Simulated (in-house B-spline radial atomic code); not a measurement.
# Og³⁸⁺: excited configurations

How much energy does it take to promote electrons of Og³⁸⁺ to other shells? Each configuration is solved by itself and compared with the reference.

The numbers are computed with in-house B-spline radial atomic code version 1 (Dirac-Hartree-Fock, average of configuration, Fermi nucleus, basis-set limit), except any that are marked as measured or tabulated.

## 1. What is computed

* element: oganesson (Z = 118)
* charge: +38
* electrons: 80
* configuration: [Xe] 4f14 5d10 5f1 6s1
* Hamiltonian: Dirac-Coulomb
* nucleus: Fermi, rms radius 6.135 fm

Outer shells as boxes (Hund's rule):

[Xe] 4f14 5d10 5f1 6s1
```
[Xe] core
4f [↑↓][↑↓][↑↓][↑↓][↑↓][↑↓][↑↓]
5d [↑↓][↑↓][↑↓][↑↓][↑↓]
5f [↑ ][  ][  ][  ][  ][  ][  ]
6s [↑ ]
```

The boxes draw the filling by Hund's rule, which heavy ions in jj coupling don't follow; these runs average over all states of the configuration.

The configuration is taken from the isoelectronic series, and need not be the lowest at this charge.

Settings of the run:

```ini
Z = 118
electrons = 80.0
configuration = [Xe] 4f14 5d10 5f1 6s1
hamiltonian = dirac
method = hf
spin_polarised = False
nucleus = fermi
rms_radius = 6.1351936736526005
mass_number = 295
atomic_mass = 295.216178
speed_of_light = 137.035999084
```

This reference run was done before. Its total energy is -54131.594793 hartree, and its levels are (the highest eight at most):

```tsv
orbital	occupation	energy (eV)	<r> (bohr)
5s1/2	2	-2199.09	0.3987
5p1/2	2	-2067.63	0.4007
5p3/2	4	-1719.70	0.4720
5d3/2	4	-1515.98	0.4818
5d5/2	6	-1464.35	0.5000
5f5/2	0.428571	-1230.85	0.5132
5f7/2	0.571429	-1217.29	0.5211
6s1/2	1	-1189.36	0.6828
```

## 2. Run with [Xe] 4f14 5d9 6s1 7f1 8g1

Settings: those of step 1 with these lines changed.

```diff
@@ -2,3 +2,3 @@
 electrons = 80.0
-configuration = [Xe] 4f14 5d10 5f1 6s1
+configuration = [Xe] 4f14 5d9 6s1 7f1 8g1
 hamiltonian = dirac
```

The run is started by

```console
> python run_scf.py task.json out
```

The settings of every run stand in task.json; they run in order.

Results of the run (chosen fields of its result record, rounded):

```text
status: converged
iterations: 9
energy [hartree]: {"total": -54064.18294, "kinetic": 82878.0585706, "nuclear": -151142.873037, "coulomb": 14892.5053007, "exact_exchange": -691.873774619}
breit [hartree]: {"gaunt": 109.4029, "retardation": -10.78412, "frequency_dependence": -3.198294}
qed [hartree]: {"self_energy": 115.1654, "uehling": -46.84173, "wichmann_kroll": 3.025286}
recoil [hartree]: 0.0441131
total_with_corrections [hartree]: -53897.3694444
orbitals [hartree, bohr; first row names the columns]:
  - ["name", "occ", "eps", "<r>"]
  - ["1s1/2", 2.0, -8233.004, 0.0088238]
  - ["2s1/2", 2.0, -1766.5156, 0.036121]
  - ["2p1/2", 2.0, -1729.4273, 0.027434]
  - ["2p3/2", 4.0, -1186.2787, 0.041967]
  - ["3s1/2", 2.0, -518.63209, 0.096687]
  - ["3p1/2", 2.0, -499.20357, 0.08873]
  - ["3p3/2", 4.0, -365.55034, 0.11447]
  - ["3d3/2", 4.0, -334.01547, 0.097367]
  - ["3d5/2", 6.0, -312.99218, 0.10411]
  - ["4s1/2", 2.0, -186.9468, 0.20698]
  - ["4p1/2", 2.0, -177.03509, 0.20176]
  - ["4p3/2", 4.0, -137.45186, 0.2463]
  - ["4d3/2", 4.0, -121.80121, 0.23701]
  - ["4d5/2", 6.0, -115.74521, 0.2483]
  - ["5s1/2", 2.0, -82.854539, 0.39694]
  - ["5p1/2", 2.0, -77.98981, 0.39876]
  - ["5p3/2", 4.0, -65.017897, 0.46887]
  - ["4f5/2", 6.0, -95.444424, 0.22653]
  - ["4f7/2", 8.0, -93.63339, 0.23171]
  - ["5d3/2", 3.6, -57.549505, 0.47747]
  - ["5d5/2", 5.4, -55.614048, 0.49513]
  - ["6s1/2", 1.0, -45.094819, 0.67465]
  - ["7f5/2", 0.42857, -20.024807, 1.3266]
  - ["7f7/2", 0.57143, -19.888085, 1.3364]
  - ["8g7/2", 0.44444, -13.190708, 1.9573]
  - ["8g9/2", 0.55556, -13.168625, 1.9611]
sum_r [bohr^k]: {"-1": 1282.445, "1": 21.43459, "2": 13.19469}
energy_minus_base [hartree]: 67.4118525
energy_minus_base_with_corrections [hartree]: 67.3679554
```

Run time: 1.8 s. Hardware: 1 thread, shared host.

energy_minus_base is the energy less that of the reference run.

Radial density 4πr²n(r) and radial functions P(r) = rR(r):

```tsv
r (bohr)	4πr²n	6s1/2	7f7/2	8g9/2
0.00129	130.2	0.2663	0.0000	0.0000
0.00203	177.4	0.2908	0.0000	0.0000
0.00319	217.6	0.2824	0.0000	0.0000
0.00501	230.8	0.2127	0.0000	0.0000
0.00786	208.5	0.0539	0.0002	0.0000
0.0124	185.8	-0.1884	0.0011	0.0000
0.0194	215.9	-0.3866	0.0051	0.0001
0.0305	239.7	-0.2844	0.0222	0.0006
0.0479	202.7	0.2437	0.0819	0.0037
0.0752	244.2	0.5350	0.2360	0.0206
0.118	188.6	-0.2827	0.4553	0.0896
0.185	191.1	-0.6110	0.3795	0.2767
0.291	111.4	0.8734	-0.3382	0.4995
0.457	60.59	-0.0458	-0.4570	0.1725
0.718	13.58	-1.5489	0.7528	-0.5703
1.13	0.7241	-0.3871	-0.4888	0.5064
1.77	0.8163	-0.0077	-0.8215	-0.3866
2.78	0.3070	0.0000	-0.0400	-0.5545
4.37	8.439e-05	0.0000	0.0000	-0.0093
6.86	2.035e-10	0.0000	0.0000	0.0000
```

Clear maxima of the radial density (full grid of the record): 0.0050, 0.030, 0.075, 0.18, 1.4, 2.2 bohr.

## 3. The excitation energies

| net move | configuration | energy above the reference (eV) | with Breit, QED, recoil (eV) | largest <r> (bohr) |
| --- | --- | --- | --- | --- |
| 5d, 5f → 7f, 8g | [Xe] 4f14 5d9 6s1 7f1 8g1 | 1834.37 | 1833.18 | 1.96 |

**Reading.** The promotion costs 1834.37 eV. Koopmans' estimate of the ionisation threshold is 1189.36 eV; 1 configuration exceeds it by over 2 % and could autoionise. These are averages over configurations, without correlation, not spectroscopic levels.
